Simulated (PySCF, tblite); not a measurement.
# C3H5BrFSi radical: geometry, infrared bands and EPR parameters

Aim: predict the infrared bands and EPR parameters of C3H5BrFSi radical (`F[C@@H]1[SiH2]C[C]1Br`).

The runs use tblite 0.8.0 and PySCF 2.14.0, with density-fitted response routines of our own; the level of theory stands in each step. All values are computed, except where a source is named. Atoms count from 0, in the outputs and in this text.

**1. Starting geometry**

11 atoms, charge 0, multiplicity 2; geometry from: force field or distance geometry start.

Bonds of the start (Å): F0–C1 1.35, C1–Si2 1.88, Si2–C3 1.86, C3–C4 1.49, C4–Br5 1.83, C4–C1 1.50, C1–H6 1.09, Si2–H7 1.49, Si2–H8 1.49, C3–H9 1.11, C3–H10 1.09.

**2. Relaxing the molecule with GFN2-xTB**

The job: settings as JSON, then the geometry in Å.

```
{"job": {"kind": "relax", "xc": "GFN2-xTB", "basis": "xTB"}, "charge": 0, "multiplicity": 2}
F     -0.410700     1.966100     1.121800
C      0.007000     1.146500     0.138000
Si    -1.228700    -0.171000    -0.371600
C      0.383300    -1.076900    -0.135900
C      0.853600     0.049300     0.711300
Br     2.648900     0.309600     0.986000
H      0.473000     1.674200    -0.696800
H     -2.278700    -0.516400     0.628500
H     -1.692400    -0.109800    -1.789300
H      0.292300    -2.025700     0.427200
H      0.957800    -1.243300    -1.045200
```

On the command line:

```sh
$ OMP_NUM_THREADS=1 python probes_run.py task.json out
```

One launch serves the whole session: the jobs run in the order shown.

The log of the run:

```text
step      E/eV     max force
  0    -527.93367    2.607
  1    -528.11814    1.031
  2    -528.21554    0.682
  3    -528.26351    0.606
  4    -528.29341    0.406
  5    -528.30702    0.328
  6    -528.31722    0.270
  7    -528.32530    0.253
  8    -528.33211    0.215
  9    -528.33806    0.203
 10    -528.34342    0.228
 11    -528.34843    0.274
 12    -528.35351    0.285
 13    -528.35874    0.257
 14    -528.36435    0.228
 15    -528.36969    0.226
 16    -528.37326    0.144
 17    -528.37498    0.084
 18    -528.37615    0.096
 19    -528.37744    0.120
 20    -528.37881    0.135
 21    -528.38029    0.121
 22    -528.38197    0.120
 23    -528.38376    0.146
 24    -528.38524    0.131
 25    -528.38619    0.087
 26    -528.38678    0.066
 27    -528.38726    0.063
 28    -528.38778    0.080
 29    -528.38832    0.080
 30    -528.38879    0.056
 31    -528.38907    0.049
 32    -528.38911    0.030
 33    -528.38918    0.024
 34    -528.38920    0.016
 35    -528.38925    0.016
 36    -528.38930    0.027
 37    -528.38937    0.032
 38    -528.38943    0.024
 39    -528.38950    0.027
 40    -528.38963    0.037
 41    -528.38984    0.044
 42    -528.39013    0.056
 43    -528.39039    0.043
 44    -528.39056    0.034
 45    -528.39067    0.039
 46    -528.39084    0.045
 47    -528.39112    0.050
 48    -528.39149    0.053
 49    -528.39185    0.068
 50    -528.39221    0.070
 51    -528.39265    0.059
 52    -528.39324    0.074
 53    -528.39387    0.072
 54    -528.39435    0.049
 55    -528.39391    0.197
 56    -528.39488    0.043
 57    -528.39508    0.040
 58    -528.39598    0.060
 59    -528.39637    0.041
 60    -528.39698    0.061
 61    -528.39757    0.057
 62    -528.39812    0.059
 63    -528.39821    0.122
 64    -528.39895    0.087
 65    -528.39934    0.046
 66    -528.39972    0.039
 67    -528.40010    0.048
 68    -528.40040    0.038
 69    -528.40056    0.022
 70    -528.40063    0.021
 71    -528.40067    0.022
 72    -528.40071    0.019
 73    -528.40077    0.016
 74    -528.40083    0.023
 75    -528.40090    0.028
 76    -528.40097    0.026
 77    -528.40102    0.018
 78    -528.40105    0.009
```

Along the way: (not every step is listed)

```
step  energy from step 0 (eV)  largest force (eV/Å)
   0                   0.0000                2.6073
   1                  -0.1845                1.0308
   2                  -0.2819                0.6815
   3                  -0.3298                0.6057
   4                  -0.3597                0.4059
   5                  -0.3733                0.3277
   6                  -0.3836                0.2701
   7                  -0.3916                0.2531
   8                  -0.3984                0.2153
  14                  -0.4307                0.2279
  20                  -0.4451                0.1349
  26                  -0.4531                0.0661
  32                  -0.4554                0.0299
  38                  -0.4558                0.0244
  44                  -0.4569                0.0342
  50                  -0.4585                0.0700
  56                  -0.4612                0.0425
  62                  -0.4644                0.0589
  68                  -0.4667                0.0384
  73                  -0.4671                0.0158
  74                  -0.4672                0.0231
  75                  -0.4672                0.0279
  76                  -0.4673                0.0256
  77                  -0.4674                0.0177
  78                  -0.4674                0.0087
```

Distances of close pairs at the start and the end, largest changes first:

```
  bond  before (Å)  after (Å)  change (Å)
C1–Si2       1.877      1.944      +0.067
Si2–C3       1.864      1.925      +0.061
 F0–C1       1.347      1.404      +0.057
Si2–H7       1.491      1.455      -0.036
Si2–H8       1.493      1.458      -0.035
C4–Br5       1.835      1.868      +0.033
 C1–C4       1.500      1.482      -0.018
 C3–H9       1.107      1.094      -0.013
```

The end geometry stands in the next job.

**3. Vibrational analysis with GFN2-xTB**

The job: settings as JSON, then the geometry in Å.

```
{"job": {"kind": "ir", "xc": "GFN2-xTB", "basis": "xTB"}, "charge": 0, "multiplicity": 2}
F     -0.458536     1.673715     1.464090
C     -0.036230     1.166783     0.224581
Si    -1.226025    -0.184373    -0.508348
C      0.349981    -1.175611    -0.018661
C      0.999644     0.114238     0.347584
Br     2.844088     0.400929     0.419855
H      0.258435     2.057004    -0.341260
H     -2.423030    -0.421179     0.283951
H     -1.422547    -0.038441    -1.945564
H      0.234558    -1.851486     0.834196
H      0.885086    -1.738906    -0.786389
```

The log of the run:

```text
mode    cm-1     km/mol
  1      23.4      0.24
  2     112.7      1.28
  3     174.0      2.33
  4     242.4      0.56
  5     308.1      1.09
  6     414.9     20.93
  7     438.7     13.75
  8     483.7     27.28
  9     600.3     75.80
 10     628.6     27.53
 11     648.2     99.51
 12     703.4     60.26
 13     726.4    295.31
 14     761.3     52.59
 15     906.3     81.12
 16    1000.5      8.65
 17    1024.2      6.60
 18    1102.9      6.87
 19    1171.6     56.07
 20    1187.9      3.90
 21    1261.4      8.01
 22    1437.5     12.45
 23    2316.6    231.96
 24    2343.7    325.02
 25    2898.9     31.28
 26    2902.7      4.97
 27    2950.9     10.63
```

The strongest bands and the atoms that carry them (share of the mass-weighted mode):

```
cm⁻¹  km/mol                                atoms
 600    75.8                     H7 43 %, H8 34 %
 648    99.5  C1 32 %, Si2 24 %, H8 14 %, H6 13 %
 703    60.3  C3 32 %, H9 31 %, H8 13 %, Si2 11 %
 726   295.3           H7 40 %, H8 37 %, Si2 13 %
 906    81.1                     C1 55 %, F0 29 %
1172    56.1  C3 32 %, C4 27 %, H10 18 %, H6 11 %
2317   232.0                              H8 95 %
2344   325.0                              H7 94 %
```

**4. g tensor and hyperfine couplings: B3LYP/def2-TZVP-core+pcH-1**

Same as in step 3 but for these lines:

```diff
@@ -1,2 +1,2 @@
-{"job": {"kind": "ir", "xc": "GFN2-xTB", "basis": "xTB"}, "charge": 0, "multiplicity": 2}
+{"job": {"kind": "epr", "basis": "pcH-1"}, "charge": 0, "multiplicity": 2}
 F     -0.458536     1.673715     1.464090
```

With the program's defaults for keys left out, this is: UKS B3LYP, def2-TZVP-core on Br, pcH-1 on C F H Si, non-relativistic, mean-field spin-orbit, GIAO.

The log of the run:

```text
UKS, coarse grid
  cycle   1  E = -3080.70859712  |g| = 1.61e+00
  cycle   2  E = -3080.64338715  |g| = 8.41e-01
  cycle   3  E = -3080.71664251  |g| = 5.55e-01
  cycle   4  E = -3080.80135080  |g| = 7.96e-02
  cycle   5  E = -3080.80238741  |g| = 2.24e-02
  cycle   6  E = -3080.80252759  |g| = 8.96e-03
  cycle   7  E = -3080.80256901  |g| = 2.80e-03
  cycle   8  E = -3080.80257111  |g| = 1.26e-03
  cycle   9  E = -3080.80257464  |g| = 6.84e-04
UKS, final grid
  cycle   1  E = -3080.80256769  |g| = 3.88e-04
  cycle   2  E = -3080.80256766  |g| = 5.04e-04
  cycle   3  E = -3080.80256775  |g| = 6.98e-05
  cycle   4  E = -3080.80256775  |g| = 4.05e-05
  cycle   5  E = -3080.80256775  |g| = 1.30e-05
E = -3080.80256775 Eh   <S^2> = 0.7549 (exact 0.7500)
g shifts (ppm)      1          2          3
  rmc          -182       -182       -182
  gc             -1         61         37
  oz_so       -4503      17680      23486
  total       -4684      17560      23342
hyperfine (MHz)  atom isotope    a_iso     a_fc   dipolar eigenvalues
    0   19F     271.67     269.06    -91.42    -86.70    178.13
    1   13C     -24.59     -24.45     -3.89     -1.97      5.86
    2  29Si     -14.23     -14.25     -2.60      0.92      1.68
    3   13C     -30.33     -30.51     -2.98      0.70      2.27
    4   13C     126.12     123.40    -75.16    -75.07    150.23
    5  79Br      14.28      20.23   -130.02    -71.47    201.49
    6    1H      44.82      44.82     -5.35     -2.14      7.49
    7    1H      12.98      12.98     -1.52     -1.40      2.93
    8    1H      -3.83      -3.83     -1.76     -1.61      3.37
    9    1H     141.89     141.85     -5.25     -3.76      9.00
   10    1H      76.89      76.82     -4.50     -2.57      7.07
```

Wall time 2.4 min (1 thread of Arm Neoverse V2, shared host); peak memory 1.1 GiB.

Principal g values 1.99764, 2.01988, 2.02566; g(iso) = 2.01439, against 2.00232 for a free electron.

Hyperfine couplings, nucleus by nucleus at this fixed geometry (no averaging over rotations):

```
nuclei  isotope  a(iso) (MHz)  a(iso) (G, at g = 2.0023)  largest dipolar term (MHz)
    F0      19F         271.7                       96.9                       178.1
    H9       1H         141.9                       50.6                         9.0
    C4      13C         126.1                       45.0                       150.2
   H10       1H          76.9                       27.4                         7.1
    H6       1H          44.8                       16.0                         7.5
    C3      13C         -30.3                      -10.8                        -3.0
    C1      13C         -24.6                       -8.8                         5.9
   Br5     79Br          14.3                        5.1                       201.5
   Si2     29Si         -14.2                       -5.1                        -2.6
    H7       1H          13.0                        4.6                         2.9
    H8       1H          -3.8                       -1.4                         3.4
```

Mulliken spin populations:

```
atom  value (e)
  F0       0.04
  C1      -0.03
 Si2       0.01
  C3      -0.07
  C4       0.86
 Br5       0.07
  H6       0.03
  H7       0.01
  H8       0.00
  H9       0.06
 H10       0.04
```

In first order the couplings over 0.8 MHz of 19F, 1H, 79Br give 256 distinct lines over 212.3 G.

The fields below are evaluated on a grid from the run's orbitals.

ELF in a plane through or near 5 of the atoms.

Values, 10 rows by 14 columns:
```
0.00 0.00 0.00 0.00 0.00 0.00 0.00 0.00 0.00 0.00 0.00 0.00 0.00 0.00
0.00 0.00 0.00 0.00 0.00 0.00 0.00 0.00 0.00 0.00 0.00 0.00 0.00 0.00
0.00 0.00 0.01 0.02 0.00 0.01 0.04 0.04 0.01 0.00 0.00 0.00 0.00 0.00
0.00 0.06 0.50 0.73 0.24 0.09 0.60 0.44 0.42 0.14 0.04 0.01 0.00 0.00
0.00 0.22 0.79 0.60 0.63 0.53 0.92 0.82 0.79 0.27 0.48 0.12 0.00 0.00
0.00 0.24 0.77 0.42 0.43 0.33 0.67 0.49 0.35 0.21 0.69 0.20 0.00 0.00
0.00 0.14 0.71 0.87 0.50 0.22 0.41 0.52 0.91 0.26 0.18 0.04 0.00 0.00
0.00 0.00 0.08 0.16 0.01 0.33 0.85 0.52 0.14 0.03 0.00 0.00 0.00 0.00
0.00 0.00 0.00 0.00 0.00 0.06 0.24 0.07 0.01 0.00 0.00 0.00 0.00 0.00
0.00 0.00 0.00 0.00 0.00 0.00 0.00 0.00 0.00 0.00 0.00 0.00 0.00 0.00
```
The map spans 11.0 Å across and 9.1 Å up, centred on the molecule. Atoms in the plane (x, y in Å): C1 (-0.1, 1.2), Si2 (1.3, -0.1), C3 (-0.2, -1.2), C4 (-1.1, 0.0), Br5 (-2.9, 0.0).

On the surface of density 0.002 e/bohr³ the electrostatic potential runs from -1.22 V near F0 to 1.62 V near Si2.

The spin density lies nearest to C4 62 %; Br5 14 %.

**5. Results**

```
                                                                  quantity                  value
                                 strongest single infrared mode (GFN2-xTB)  2344 cm⁻¹, 325 km/mol
                                              zero-point energy (GFN2-xTB)          41.1 kcal/mol
                                                            g(iso) (B3LYP)                2.01439
                                                                      ⟨S²⟩     0.755 (exact 0.75)
                                                            largest a(iso)   19F on F0, 271.7 MHz
potential on the surface of density 0.002 e/bohr³, 1st and 99th percentile     -1.22 V and 1.62 V
```

In words: Over 78 steps the energy fell by 0.467 eV; of the close pairs, C1–Si2 changed most, 1.877 to 1.944 Å. No mode is imaginary among the 27: a minimum at this level. The strongest single mode, at 2344 cm⁻¹, moves mainly H7. Unscaled tight-binding wavenumbers are off by several per cent, some by more. Its intensities can rank the bands wrongly. C4 carries the largest spin population, 0.86 e. The isotropic g lies 12.1 ppt above the free-electron value. The hyperfine terms hold no scalar relativity, which the heavier nuclei need. The conformer search found further structures of the same energy, which may be mirror or relabelled copies of this one.
